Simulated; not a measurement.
A nudged elastic band was laid between two geometries of a periodic cell of 13 atoms, Ba4H4Cl4F (host BaHCl, host structure P4/nmm, interstitial F), cell charge -1.

Theory: DFT PBE, scalar-relativistic, plane waves, PAW. Settings: cutoff 420 eV, k mesh 2x2x2, fermi-dirac smearing 0.02 eV, no spin polarisation.

| Property | Result |
| --- | --- |
| movable images | 3 |
| climbing image | yes |
| spring | 5.0 eV/Å² |
| optimiser | quadratic models (default) |
| start path | default |
| force threshold | 0.05 eV/Å |
| iteration limit | 8 |
| end points | relaxed |

First end point:

```xyz
13
Lattice="-4.3940 -4.3940 0.0000 4.3940 -4.3940 0.0000 0.0000 0.0000 7.2380" Properties=species:S:1:pos:R:3
Ba 2.192 -4.251 1.491
Ba 0.002 -2.203 5.618
H -0.005 -4.400 -0.075
H 2.192 -2.203 -0.161
Cl 2.192 -4.514 4.806
Cl -0.462 -2.204 2.376
Ba -2.202 -4.549 1.490
Ba -0.013 -6.597 5.618
H -0.005 -0.006 -0.075
H -2.202 -2.203 -0.194
Cl -2.202 -4.287 4.806
Cl 0.452 -6.597 2.376
F 2.192 -2.203 2.991
```

Last end point:

```xyz
13
Lattice="-4.3940 -4.3940 0.0000 4.3940 -4.3940 0.0000 0.0000 0.0000 7.2380" Properties=species:S:1:pos:R:3
Ba 2.192 -4.387 1.611
Ba 0.146 -2.199 5.732
H -0.005 -4.396 0.069
H 2.192 -2.199 0.143
Cl 2.192 -4.854 4.852
Cl -0.120 -2.199 2.425
Ba -2.202 -4.405 1.611
Ba -0.155 -6.593 5.732
H -0.005 -0.002 0.069
H -2.201 -2.199 0.184
Cl -2.202 -3.939 4.852
Cl 0.111 -6.593 2.425
F 2.193 -2.199 4.231
```

(1) Which bonds break or form, and what moves?

(2) What energy profile does the band end with?

(3) What is the geometry of the highest image?

Answers

(1) The atom that moves furthest is F13, by 1.24 Å.

(2) The run converged. The highest image is number 2 of 0 to 4, 0.044 eV above the ends, which have the same energy within 2 meV. The order of the stationary point at the top wasn't checked. Limits of this set-up: charged cell in a uniform background, uncorrected.

| image | path coordinate (Å) | energy (eV) |
| --- | --- | --- |
| 0 | 0.00 | 0.000 |
| 1 | 0.35 | 0.021 |
| 2 | 0.69 | 0.044 |
| 3 | 1.03 | 0.022 |
| 4 | 1.37 | 0.000 |

(3) 
```xyz
13
Lattice="-4.3940 -4.3940 0.0000 4.3940 -4.3940 0.0000 0.0000 0.0000 7.2380" Properties=species:S:1:pos:R:3
Ba 2.192 -4.287 1.590
Ba 0.107 -2.201 5.637
H -0.005 -4.398 -0.005
H 2.192 -2.201 -0.005
Cl 2.192 -4.711 4.851
Cl -0.317 -2.201 2.377
Ba -2.202 -4.510 1.590
Ba -0.117 -6.595 5.637
H -0.005 -0.004 -0.005
H -2.202 -2.201 -0.005
Cl -2.202 -4.086 4.851
Cl 0.308 -6.595 2.376
F 2.192 -2.201 3.614
```

Time of the run: 82 s on 1 thread of Arm Neoverse V2, with other jobs on the host, peak memory 0.67 GiB.
